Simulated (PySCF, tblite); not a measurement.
# C₅H₁₆GaNO: geometry, infrared bands and NMR shifts

Aim: predict the infrared bands and NMR shifts of C₅H₁₆GaNO (`C[C](C)(C)[Ga@@H-]([NH3+])[CH2]O`).

Computed with tblite 0.8.0 and PySCF 2.14.0, with density-fitted response routines of our own, on a single molecule in the gas phase. Atoms count from 0, in the outputs and in this text.

## (1) Starting geometry

24 atoms, charge 0, multiplicity 1; geometry from: force field or distance geometry start.

Bonds of the start (Å): C0–C1 1.55, C1–C2 1.54, C1–C3 1.54, C1–Ga4 2.03, Ga4–N5 1.90, Ga4–C6 2.01, C6–O7 1.40, C0–H8 1.11, C0–H9 1.11, C0–H10 1.10, C2–H11 1.11, C2–H12 1.10, C2–H13 1.12, C3–H14 1.11, C3–H15 1.11, C3–H16 1.11, Ga4–H17 1.62, N5–H18 1.05, N5–H19 1.03, N5–H20 1.04, C6–H21 1.11, C6–H22 1.10, O7–H23 0.99.

## (2) Optimising the geometry with GFN2-xTB

What the job is given:

```
{"job": {"kind": "relax", "xc": "GFN2-xTB", "basis": "xTB"}, "charge": 0, "multiplicity": 1}
C      1.817900    -1.179300     0.625300
C      1.013100    -0.124100    -0.179800
C      1.192000     1.252100     0.477300
C      1.508200    -0.087400    -1.633100
Ga    -0.944800    -0.645600    -0.149300
N     -1.506400    -1.037700     1.626200
C     -2.060500     0.846900    -0.891500
O     -2.276800     1.794000     0.122600
H      1.469300    -1.210400     1.683100
H      1.668500    -2.187700     0.188000
H      2.890900    -0.935900     0.618700
H      0.799600     1.244600     1.519800
H      2.248600     1.553600     0.502100
H      0.622600     2.022000    -0.100700
H      0.932900     0.661900    -2.211000
H      1.376300    -1.088500    -2.090300
H      2.586800     0.180200    -1.663600
H     -1.147700    -1.957200    -1.072500
H     -1.168300    -0.288400     2.285400
H     -2.538600    -1.082900     1.677300
H     -1.109100    -1.949000     1.934000
H     -1.525500     1.312500    -1.740600
H     -3.021900     0.428600    -1.223600
H     -2.838700     2.497600    -0.296200
```

The run is started by

```bash
$ OMP_NUM_THREADS=1 python probes_run.py task.json out
```

The driver reads the jobs from task.json and runs them one after another.

What it wrote:

```text
step      E/eV     max force
  0    -734.12721    2.468
  1    -734.34614    1.695
  2    -734.45416    0.923
  3    -734.51390    0.487
  4    -734.55432    0.458
  5    -734.58422    0.413
  6    -734.62030    0.546
  7    -734.65136    0.523
  8    -734.67653    0.370
  9    -734.69386    0.233
 10    -734.70955    0.310
 11    -734.72534    0.259
 12    -734.73581    0.216
 13    -734.74291    0.185
 14    -734.75014    0.196
 15    -734.75903    0.267
 16    -734.76807    0.248
 17    -734.77492    0.177
 18    -734.77981    0.172
 19    -734.78407    0.137
 20    -734.78814    0.146
 21    -734.79207    0.135
 22    -734.79639    0.192
 23    -734.80204    0.197
 24    -734.80890    0.225
 25    -734.81494    0.192
 26    -734.81884    0.118
 27    -734.82140    0.120
 28    -734.82403    0.120
 29    -734.82715    0.134
 30    -734.82987    0.094
 31    -734.83186    0.091
 32    -734.83358    0.102
 33    -734.83538    0.140
 34    -734.83706    0.111
 35    -734.83845    0.112
 36    -734.83972    0.115
 37    -734.84115    0.125
 38    -734.84292    0.145
 39    -734.84487    0.124
 40    -734.84632    0.141
 41    -734.84764    0.123
 42    -734.84877    0.080
 43    -734.84950    0.060
 44    -734.85005    0.065
 45    -734.85076    0.085
 46    -734.85190    0.141
 47    -734.85330    0.146
 48    -734.85433    0.082
 49    -734.85483    0.044
 50    -734.85514    0.042
 51    -734.85551    0.069
 52    -734.85594    0.068
 53    -734.85635    0.040
 54    -734.85671    0.043
 55    -734.85711    0.050
 56    -734.85758    0.052
 57    -734.85805    0.046
 58    -734.85842    0.040
 59    -734.85870    0.036
 60    -734.85892    0.040
 61    -734.85912    0.027
 62    -734.85928    0.023
 63    -734.85941    0.029
 64    -734.85956    0.031
 65    -734.85973    0.034
 66    -734.85991    0.036
 67    -734.86011    0.041
 68    -734.86036    0.048
 69    -734.86074    0.049
 70    -734.86128    0.068
 71    -734.86188    0.064
 72    -734.86229    0.034
 73    -734.86248    0.026
 74    -734.86257    0.019
 75    -734.86264    0.020
 76    -734.86273    0.024
 77    -734.86283    0.028
 78    -734.86294    0.028
 79    -734.86304    0.027
 80    -734.86313    0.025
 81    -734.86326    0.037
 82    -734.86340    0.032
 83    -734.86353    0.028
 84    -734.86365    0.029
 85    -734.86377    0.030
 86    -734.86390    0.032
 87    -734.86402    0.025
 88    -734.86409    0.024
 89    -734.86416    0.027
 90    -734.86423    0.027
 91    -734.86434    0.028
 92    -734.86457    0.054
 93    -734.86486    0.063
 94    -734.86518    0.048
 95    -734.86546    0.050
 96    -734.86568    0.048
 97    -734.86588    0.042
 98    -734.86603    0.065
 99    -734.86629    0.054
100    -734.86650    0.033
101    -734.86674    0.051
102    -734.86686    0.038
103    -734.86705    0.040
104    -734.86711    0.120
105    -734.86737    0.057
106    -734.86753    0.025
107    -734.86764    0.030
108    -734.86774    0.027
109    -734.86808    0.033
110    -734.86810    0.044
111    -734.86821    0.037
112    -734.86827    0.026
113    -734.86837    0.029
114    -734.86846    0.022
115    -734.86852    0.020
116    -734.86858    0.027
117    -734.86870    0.043
118    -734.86887    0.045
119    -734.86906    0.028
120    -734.86920    0.018
121    -734.86927    0.018
122    -734.86931    0.019
123    -734.86935    0.016
124    -734.86939    0.018
125    -734.86943    0.021
126    -734.86947    0.020
127    -734.86952    0.017
128    -734.86959    0.017
129    -734.86966    0.018
130    -734.86972    0.017
131    -734.86978    0.015
132    -734.86983    0.012
133    -734.86986    0.012
134    -734.86988    0.022
135    -734.86990    0.010
136    -734.86991    0.005
```

Along the way: (not every step is listed)

```tsv
step	energy from step 0 (eV)	largest force (eV/Å)
0	0.0000	2.4682
1	-0.2189	1.6950
2	-0.3270	0.9228
3	-0.3867	0.4868
4	-0.4271	0.4578
5	-0.4570	0.4130
6	-0.4931	0.5461
7	-0.5241	0.5228
8	-0.5493	0.3703
20	-0.6609	0.1457
32	-0.7064	0.1021
44	-0.7228	0.0652
56	-0.7304	0.0517
68	-0.7332	0.0476
80	-0.7359	0.0248
92	-0.7374	0.0543
104	-0.7399	0.1203
116	-0.7414	0.0273
128	-0.7424	0.0175
131	-0.7426	0.0148
132	-0.7426	0.0121
133	-0.7427	0.0122
134	-0.7427	0.0224
135	-0.7427	0.0099
136	-0.7427	0.0055
```

Close pairs (by a distance rule), those that changed most:

```tsv
bond	before (Å)	after (Å)	change (Å)
Ga4–N5	1.903	2.167	+0.264
Ga4–C6	2.006	2.062	+0.056
C6–O7	1.404	1.450	+0.046
C1–Ga4	2.026	2.071	+0.044
N5–H18	1.054	1.020	-0.034
O7–H23	0.993	0.963	-0.030
Ga4–H17	1.617	1.587	-0.030
C2–H13	1.119	1.091	-0.028
```

The next job starts from the end point, and lists it.

## (3) Vibrational analysis with GFN2-xTB

What the job is given:

```
{"job": {"kind": "ir", "xc": "GFN2-xTB", "basis": "xTB"}, "charge": 0, "multiplicity": 1}
C      1.811119    -1.203728     0.597677
C      1.100220    -0.121162    -0.220200
C      1.300647     1.239117     0.448180
C      1.729717    -0.085281    -1.618705
Ga    -0.889885    -0.639735    -0.461024
N     -1.620866    -0.942655     1.556609
C     -2.298990     0.791089    -0.928861
O     -2.291255     1.512159     0.329537
H      1.489133    -1.177536     1.640702
H      1.579691    -2.190711     0.191021
H      2.894696    -1.068347     0.575472
H      0.892256     1.236510     1.460491
H      2.360410     1.498729     0.506780
H      0.789054     2.016403    -0.120422
H      1.266679     0.697993    -2.223736
H      1.572930    -1.042338    -2.123050
H      2.804513     0.107744    -1.568069
H     -1.121434    -2.121059    -0.980635
H     -1.819763     0.025701     1.808353
H     -2.497965    -1.458027     1.570677
H     -0.991194    -1.349421     2.242862
H     -2.015282     1.475430    -1.739814
H     -3.325739     0.458029    -1.146491
H     -2.730427     2.360861     0.210202
```

What it wrote:

```text
mode    cm-1     km/mol
  1      -2.9      1.80
  2      52.3      0.45
  3      78.6      1.48
  4      88.9      4.40
  5      96.2      3.93
  6     120.3      2.90
  7     163.2      2.06
  8     179.7      6.32
  9     215.0     15.06
 10     219.8      7.33
 11     239.8      0.27
 12     249.3      0.77
 13     270.6      0.60
 14     283.5     30.72
 15     337.1     98.40
 16     361.0     11.74
 17     376.6     23.33
 18     391.7     52.01
 19     399.4     83.19
 20     468.2     14.56
 21     516.9      5.56
 22     533.3    160.31
 23     541.3    254.02
 24     635.4    280.35
 25     848.3      4.63
 26     953.1      0.05
 27     962.7      0.42
 28     964.8      0.86
 29     976.2     66.35
 30    1018.4      2.73
 31    1021.9      2.85
 32    1131.3     11.26
 33    1179.2     15.43
 34    1183.9    262.66
 35    1195.0     32.73
 36    1205.2      0.79
 37    1218.5      1.50
 38    1293.0     38.90
 39    1392.7      0.53
 40    1395.7      1.39
 41    1415.1      0.57
 42    1467.8     11.37
 43    1471.0     27.61
 44    1483.2     35.06
 45    1485.0      0.53
 46    1489.3     12.66
 47    1491.2      2.20
 48    1502.7      8.98
 49    1503.5      3.85
 50    1505.0      7.44
 51    1538.9    595.36
 52    2821.9    112.65
 53    2868.9     56.79
 54    2947.8     22.05
 55    2953.3     14.45
 56    2956.1     18.31
 57    2961.5    214.87
 58    2964.0     47.37
 59    2965.4     31.03
 60    2972.0     32.88
 61    2976.8     99.01
 62    2991.2     34.70
 63    3329.7     43.07
 64    3377.1     18.59
 65    3395.9      9.13
 66    3533.5      7.77
```

The strongest bands and the atoms that carry them (share of the mass-weighted mode):

```tsv
cm⁻¹	km/mol	atoms
533	160.3	H17 53 %
541	254.0	H17 54 %, H21 12 %
635	280.4	H17 37 %, H22 23 %, H21 18 %, C6 14 %
1184	262.7	H18 28 %, H19 22 %, H20 22 %, N5 13 %
1539	595.4	H17 93 %
2822	112.7	H22 82 %
2962	214.9	H10 35 %, H12 29 %, H8 15 %
2977	99.0	H11 49 %, H8 25 %
```

## (4) Shielding tensors: PBE0/pcSseg-1

Settings changed since step 3:

```diff
@@ -1,2 +1,2 @@
-{"job": {"kind": "ir", "xc": "GFN2-xTB", "basis": "xTB"}, "charge": 0, "multiplicity": 1}
+{"job": {"kind": "nmr", "xc": "PBE0", "basis": "pcSseg-1"}, "charge": 0, "multiplicity": 1}
 C      1.811119    -1.203728     0.597677
```

Level: GIAO PBE0/pcSseg-1 NMR shielding, non-relativistic, gas phase.

What it wrote:

```text
coarse grid: 83168 points
cycle   1  E = -2253.9330267175  dE = -1.500e-01  |g| = 1.162e+00  |ddm| = 4.172e+00
cycle   2  E = -2253.8043454791  dE =  1.287e-01  |g| = 1.440e+00  |ddm| = 1.633e+00
cycle   3  E = -2254.1034960039  dE = -2.992e-01  |g| = 1.397e-01  |ddm| = 1.051e+00
cycle   4  E = -2254.1068953646  dE = -3.399e-03  |g| = 5.931e-02  |ddm| = 1.368e-01
cycle   5  E = -2254.1074724263  dE = -5.771e-04  |g| = 1.092e-02  |ddm| = 4.096e-02
cycle   6  E = -2254.1074953000  dE = -2.287e-05  |g| = 2.590e-03  |ddm| = 1.302e-02
cycle   7  E = -2254.1074967108  dE = -1.411e-06  |g| = 7.001e-04  |ddm| = 2.422e-03
final grid: 177488 points
cycle   8  E = -2254.1076321990  dE = -1.638e-07  |g| = 8.121e-04  |ddm| = 3.668e-03
cycle   9  E = -2254.1076321467  dE =  5.227e-08  |g| = 9.808e-04  |ddm| = 1.256e-03
cycle  10  E = -2254.1076323322  dE = -1.855e-07  |g| = 7.620e-05  |ddm| = 6.534e-04
cycle  11  E = -2254.1076323334  dE = -1.182e-09  |g| = 1.368e-05  |ddm| = 7.159e-05
cycle  12  E = -2254.1076323334  dE = -2.728e-11  |g| = 4.055e-06  |ddm| = 1.709e-05
converged SCF energy = -2254.1076323334

GIAO shielding tensors (ppm)
atom      isotropic    diamagn.    paramagn.     s11        s22        s33       span
  0 C      153.876     248.732     -94.856    134.964    142.166    184.497     49.534
  1 C      160.819     245.890     -85.072    156.568    160.465    165.422      8.854
  2 C      154.155     248.017     -93.861    139.029    141.226    182.211     43.182
  3 C      155.985     248.223     -92.237    136.685    145.476    185.795     49.109
  4 Ga    1480.467    2637.661   -1157.195   1366.534   1497.470   1577.395    210.861
  5 N      247.743     318.649     -70.906    227.955    248.218    267.056     39.100
  6 C      125.817     250.709    -124.892     88.095    103.057    186.299     98.204
  7 O      332.711     391.015     -58.303    280.490    310.058    407.587    127.097
  8 H       30.779      32.641      -1.862     25.899     29.993     36.447     10.548
  9 H       30.000      31.577      -1.577     25.386     28.519     36.097     10.711
 10 H       30.883      31.529      -0.646     27.308     28.183     37.158      9.850
 11 H       30.536      32.787      -2.250     25.921     29.850     35.839      9.918
 12 H       30.841      31.922      -1.081     27.346     28.070     37.105      9.759
 13 H       29.993      32.475      -2.482     25.059     29.119     35.802     10.743
 14 H       30.328      31.510      -1.182     25.266     28.960     36.759     11.493
 15 H       30.209      31.073      -0.864     25.425     28.561     36.640     11.215
 16 H       31.005      31.229      -0.223     27.650     28.026     37.341      9.691
 17 H       27.051      29.916      -2.865     20.912     22.568     37.672     16.760
 18 H       27.807      30.864      -3.057     19.317     26.497     37.607     18.289
 19 H       30.123      29.175       0.948     23.307     25.148     41.912     18.605
 20 H       30.070      31.278      -1.208     22.307     27.425     40.476     18.169
 21 H       27.484      32.087      -4.603     24.041     26.493     31.919      7.879
 22 H       27.733      29.834      -2.101     22.808     26.564     33.828     11.019
 23 H       31.243      31.757      -0.514     20.090     27.401     46.239     26.149
```

It took 2.2 min on 1 thread of Arm Neoverse N1, shared host; peak memory 1.2 GiB.

Shifts follow as δ = σ(reference) − σ, with reference shieldings (ppm) from runs at the same level and on the same kind of geometry: ¹H TMS 31.72, ¹³C TMS 186.9, ¹⁵N NH3 267.7, ¹⁷O H2O 336.1. The references are single molecules in the gas phase, so shifts against H2O, NH3, PH3, H3PO4 or CFCl3 are not on the usual liquid scales and can be off by tens of ppm. Atoms listed in one row are averaged.

```tsv
atoms	environment	σ (ppm)	δ (ppm)
C6	sp3 CH2 bonded to Ga and O	125.8	61.1
C0, C2, C3	methyl carbon	154.7	32.3
C1	fully substituted sp3 carbon bonded to Ga	160.8	26.1
H17	hydrogen on a Ga bonded to 2 C, N	27.05	4.67
H21	hydrogen on an sp3 CH2 bonded to Ga and O	27.48	4.23
H22	hydrogen on an sp3 CH2 bonded to Ga and O	27.73	3.98
H18, H19, H20	hydrogen on a donor nitrogen of a Lewis adduct	29.33	2.38
H8, H9, H10, H11, H12 and 4 more	hydrogen on a methyl carbon	30.51	1.21
H23	hydrogen on an alcohol oxygen	31.24	0.47
Ga4	Ga bonded to 2 C, N, H	1480	–
N5	donor nitrogen of a Lewis adduct	247.7	20.0
O7	alcohol oxygen	332.7	3.4
```

The run also stored atomic charges by several schemes (e):

```tsv
atoms	Mulliken	IAO	Hirshfeld	ESP fit
C0, C2, C3	-0.16	-0.40	-0.13	-0.56
C1	-0.84	-0.19	-0.08	0.75
Ga4	0.85	0.53	0.33	0.19
N5	-0.51	-0.59	-0.17	-0.47
C6	-0.35	-0.35	-0.14	-0.05
O7	-0.50	-0.57	-0.23	-0.60
```

Mayer bond orders: C0–C1 1.01, C1–C2 1.02, C1–C3 1.01, C1–Ga4 0.72, Ga4–N5 0.30, Ga4–C6 0.73, C6–O7 0.87.

The fields below are evaluated on a grid from the run's orbitals.

Frontier orbitals at PBE0/pcSseg-1, with the share of their density that lies nearest to each atom:

```tsv
orbital	energy (eV)	lies on
HOMO	-6.15	C1 37 %; Ga4 17 %; C6 7 %
LUMO	0.36	H19, H20 about 20 % each; H18 11 %; N5 8 %
```

ELF in a plane through or near 6 of the atoms.

Ten even steps from ' ' (0.00) to '@' (1.00):
```
                                                        
                                                        
                                                        
                                                        
                                    --%%@@++            
              ::**##==..      ..::--%%@@@@@@::          
              ==@@@@%%--      ::++**%%@@@@%%..          
          ..::==@@@@%%--    ....==**++==::              
          ::::--++**==::::::..::......                  
                  ::--++##::--++##..--::..              
              ..::==****##::::**++..##**++++++--        
        ::%%@@%%++::##++----::..::%%%%--%%@@@@%%::      
        **@@@@@@==--++++..    ..==##**..##@@@@%%::      
        ::%%@@##++@@@@@@%%      --%%@@@@**----::        
          ::--..--@@@@@@@@      ++@@@@@@##..            
                ::%%@@@@##      ::@@@@@@**..            
                    ::..            ::::                
                                                        
                                                        
                                                        
```
The map spans 11.6 Å across and 10.4 Å up, centred on the molecule. Atoms in the plane (x, y in Å): C3 (-1.9, -1.2), Ga4 (0.7, 0.1), C6 (2.3, -1.1), H9 (-1.9, 1.6), H14 (-1.4, -2.1), H21 (2.0, -2.2).

log10 of the density (e/Å³) in the same plane.

Ten even steps from ' ' (-4.0) to '@' (2.0):
```
                                                        
                                                        
                                    ..                  
              ................::::::::::::..            
          ..::::------::::::::--==========--::          
        ..::--====++====------==++++****++==::..        
      ..::--==++++**++==----====++******++==::..        
      ..::--==++**##**++======++++**++++==--::          
      ..::--==++++****++++++**##**++++==----::..        
      ..::----==++++++******##@@@@**++++====--::..      
      ..::--====++**********##%%%%****++++++==--::..    
      ::--==++****##****++++++++******##****++==--..    
    ..::--==****##%%****++======++****##****++==--..    
      ..--==++++****##**++------==++******++==--::..    
      ..::--====++++**++==------==++****++==--::..      
        ....::----======--::::::--========--::..        
            ....::::::::::........::::::::....          
                    ..              ....                
                                                        
                                                        
```
The map spans 11.6 Å across and 10.4 Å up, centred on the molecule. Atoms in the plane (x, y in Å): C3 (-1.9, -1.2), Ga4 (0.7, 0.1), C6 (2.3, -1.1), H9 (-1.9, 1.6), H14 (-1.4, -2.1), H21 (2.0, -2.2).

On the surface of density 0.002 e/bohr³ the electrostatic potential runs from -1.17 to 2.13 V.

## (5) Summary of results

| quantity | value |
| --- | --- |
| strongest single infrared mode (GFN2-xTB) | 1539 cm⁻¹, 595 km/mol |
| zero-point energy (GFN2-xTB) | 124.6 kcal/mol |
| ¹³C shifts against TMS (PBE0/pcSseg-1, means over atoms taken as alike) | 61.1, 32.3, 26.1 ppm |
| ¹H shifts against TMS (PBE0/pcSseg-1, means over atoms taken as alike) | 4.67, 4.23, 3.98, 2.38, 1.21, 0.47 ppm |
| ¹⁵N shifts against NH3 (PBE0/pcSseg-1) | 20.0 ppm |
| ¹⁷O shifts against H2O (PBE0/pcSseg-1) | 3.4 ppm |
| shieldings of Ga (PBE0/pcSseg-1) | Ga4 1480.5 ppm |
| surface potential, least and greatest | -1.17 V and 2.13 V |

**Reading.** The optimisation took 136 steps and gained 0.743 eV; among the close pairs (by a distance rule), Ga4–N5 changed most, from 1.903 to 2.167 Å. The lowest mode is slightly imaginary (3i cm⁻¹), a soft motion within the noise of the Hessian, so the minimum is not strictly shown. The strongest single mode, at 1539 cm⁻¹, moves mainly H17. Unscaled tight-binding wavenumbers are off by several per cent, some by more. Its intensities can rank the bands wrongly. At PBE0/pcSseg-1: Shielding is most anisotropic at Ga4 (span 211 ppm, paramagnetic term -1157 ppm). Spin-orbit coupling is left out, which matters for shieldings and couplings at and beside the heavy atoms.
